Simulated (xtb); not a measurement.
# GFN2-xTB run of C2H4BBr (SMILES B/C=C\Br)

What is the vertical singlet–triplet gap of C2H4BBr at GFN2-xTB? 

The results are computed with xtb 6.7.1.

14 further runs of the same task are left out: 14 set aside as unsound or not needed.

## (1) The structure to begin with

C2H4BBr: 8 atoms, total charge 0, spin state singlet. As SMILES, `B/C=C\Br`. The shape is that of a GFN2-xTB optimisation.

Bond lengths: B1–C2 1.543 Å, C2–C3 1.335 Å, C3–Br4 1.884 Å, B1–H5 1.167 Å, B1–H6 1.168 Å, C2–H7 1.086 Å, C3–H8 1.082 Å. Angles: B1–C2–C3 127.4°, C2–C3–Br4 125.2°, B1–C2–H7 119.0°, C3–C2–H7 113.6°, C2–B1–H5 120.8°, C2–B1–H6 119.0°, C2–C3–H8 123.8°, Br4–C3–H8 111.0°, H5–B1–H6 120.2°.

## (2) Energy and gradient at GFN2-xTB

File start.xyz:

```xyz
8

B     -0.279400     1.317130     0.027730
C      0.371100    -0.021690     0.434800
C      0.176710    -1.219610    -0.121670
Br    -0.967620    -1.568110    -1.577030
H     -1.042190     1.366510    -0.854700
H      0.002460     2.286560     0.615450
H      1.072300    -0.035620     1.263920
H      0.666630    -2.125170     0.211500
```

Command:

```sh
$ xtb start.xyz --json --gfn 2 --grad > xtb.out
```

What it wrote, cut to the lines that bear on the results:

```text
* xtb version 6.7.1
[...]
          :  # basis functions                  26          :
[...]
          :  # electrons                        22          :
[...]
          :  Hamiltonian                  GFN2-xTB          :
[...]
          :  net charge                          0          :
          :  unpaired electrons                  0          :
[...]
   *** convergence criteria satisfied after 15 iterations ***
[...]
         ::                     SUMMARY                     ::
         :::::::::::::::::::::::::::::::::::::::::::::::::::::
         :: total energy             -11.588342420521 Eh    ::
         :: gradient norm              0.000427791651 Eh/a0 ::
         :: HOMO-LUMO gap              2.957847993654 eV    ::
         ::.................................................::
         :: SCC energy               -11.717891564190 Eh    ::
         :: -> isotropic ES            0.021461615216 Eh    ::
         :: -> anisotropic ES          0.003408952417 Eh    ::
         :: -> anisotropic XC          0.001442070852 Eh    ::
         :: -> dispersion             -0.004418535454 Eh    ::
         :: repulsion energy           0.129549143669 Eh    ::
         :: add. restraining           0.000000000000 Eh    ::
         :: total charge               0.000000000000 e     ::
         :::::::::::::::::::::::::::::::::::::::::::::::::::::
[...]
        11        2.0000           -0.4141739             -11.2702 (HOMO)
        12                         -0.3054750              -8.3124 (LUMO)
[...]
     #   Z          covCN         q      C6AA      α(0)
     1   5 B        2.784     0.239    17.737     7.041
     2   6 C        2.874    -0.109    30.755     9.091
     3   6 C        2.826     0.055    26.764     8.477
     4  35 Br       0.985    -0.128   188.541    22.139
     5   1 H        0.940    -0.076     4.776     3.417
     6   1 H        0.940    -0.088     5.169     3.554
     7   1 H        0.925     0.048     2.347     2.396
     8   1 H        0.927     0.060     2.203     2.321
[...]
     #   Z sym  total        # sym  WBO       # sym  WBO       # sym  WBO
 ---------------------------------------------------------------------------
     1   5 B    3.177 --     2 C    1.071     6 H    0.982     5 H    0.981
     2   6 C    3.954 --     3 C    1.837     1 B    1.071     7 H    0.953
     3   6 C    3.941 --     2 C    1.837     4 Br   1.038     8 H    0.963
     4  35 Br   1.208 --     3 C    1.038
     5   1 H    0.994 --     1 B    0.981
     6   1 H    0.992 --     1 B    0.982
     7   1 H    0.998 --     2 C    0.953
     8   1 H    0.996 --     3 C    0.963
 ---------------------------------------------------------------------------
[...]
molecular dipole:
                 x           y           z       tot (Debye)
 q only:        0.371       0.034       0.450
   full:        0.752       0.045       0.906       2.996
molecular quadrupole (traceless):
[...]
          | TOTAL ENERGY              -11.588342420521 Eh   |
          | GRADIENT NORM               0.000427791651 Eh/α |
          | HOMO-LUMO GAP               2.957847993654 eV   |
           -------------------------------------------------
[...]
```

Standard error:

```text
normal termination of xtb
```

Wall time 0.096 s (1 thread of AMD EPYC, shared host).

## (3) The triplet, same level

File input.xyz:

```xyz
8
C2H4BBr
B     -0.279400     1.317130     0.027730
C      0.371100    -0.021690     0.434800
C      0.176710    -1.219610    -0.121670
Br    -0.967620    -1.568110    -1.577030
H     -1.042190     1.366510    -0.854700
H      0.002460     2.286560     0.615450
H      1.072300    -0.035620     1.263920
H      0.666630    -2.125170     0.211500
```

Command:

```sh
$ xtb input.xyz -u 2 --grad > out.txt
```

What it wrote, cut to the lines that bear on the results:

```text
* xtb version 6.7.1
[...]
          :  # basis functions                  26          :
[...]
          :  # electrons                        22          :
[...]
          :  Hamiltonian                  GFN2-xTB          :
[...]
          :  net charge                          0          :
          :  unpaired electrons                  2          :
[...]
   *** convergence criteria satisfied after 23 iterations ***
[...]
         ::                     SUMMARY                     ::
         :::::::::::::::::::::::::::::::::::::::::::::::::::::
         :: total energy             -11.463745301226 Eh    ::
         :: gradient norm              0.110197326990 Eh/a0 ::
         :: HOMO-LUMO gap              2.169005804851 eV    ::
         ::.................................................::
         :: SCC energy               -11.593294444895 Eh    ::
         :: -> isotropic ES            0.020305239693 Eh    ::
         :: -> anisotropic ES          0.002510865500 Eh    ::
         :: -> anisotropic XC          0.003616148776 Eh    ::
         :: -> dispersion             -0.004277798240 Eh    ::
         :: repulsion energy           0.129549143669 Eh    ::
         :: add. restraining           0.000000000000 Eh    ::
         :: total charge               0.000000000000 e     ::
         :::::::::::::::::::::::::::::::::::::::::::::::::::::
[...]
        12        1.0000           -0.2780578              -7.5663 (HOMO)
        13                         -0.1983484              -5.3973 (LUMO)
[...]
     #   Z          covCN         q      C6AA      α(0)
     1   5 B        2.784     0.130    19.332     7.351
     2   6 C        2.874    -0.098    30.461     9.047
     3   6 C        2.826    -0.005    28.137     8.692
     4  35 Br       0.985    -0.067   186.836    22.039
     5   1 H        0.940     0.004     2.988     2.702
     6   1 H        0.940    -0.060     4.333     3.255
     7   1 H        0.925     0.053     2.277     2.360
     8   1 H        0.927     0.042     2.416     2.431
[...]
          | TOTAL ENERGY              -11.463745301226 Eh   |
          | GRADIENT NORM               0.110197326990 Eh/α |
          | HOMO-LUMO GAP               2.169005804851 eV   |
           -------------------------------------------------
[...]
```

Standard error:

```text
normal termination of xtb
```

Wall time 0.092 s (1 thread of AMD EPYC, shared host).

## (4) What came out

At GFN2-xTB:

```
                                        quantity          value
                           singlet: total energy   -11.58834 Eh
                          singlet: dipole moment         3.00 D
                            singlet: HOMO energy      -11.27 eV
                            singlet: LUMO energy       -8.31 eV
                          singlet: HOMO–LUMO gap        2.96 eV
                      singlet: dispersion energy  -11.60 kJ/mol
               singlet: largest force on an atom     0.015 eV/Å
         singlet: mean polarisability (D4 model)     58.4 bohr³
                           triplet: total energy   -11.46375 Eh
                          triplet: dipole moment         1.79 D
            triplet: HOMO energy (partly filled)       -7.57 eV
                            triplet: LUMO energy       -5.40 eV
                      triplet: dispersion energy  -11.23 kJ/mol
               triplet: largest force on an atom     4.014 eV/Å
         triplet: mean polarisability (D4 model)     57.9 bohr³
vertical energy of the triplet above the singlet       3.390 eV
```

In words: The method runs without spin polarisation, so open shells lack the exchange term that lowers high spin: such gaps come out too high and can have the wrong sign. At this shape the triplet lies 3.39 eV (327 kJ/mol) above the singlet. Mulliken charges (triplet) run from -0.10 on C2 to +0.13 on B1.
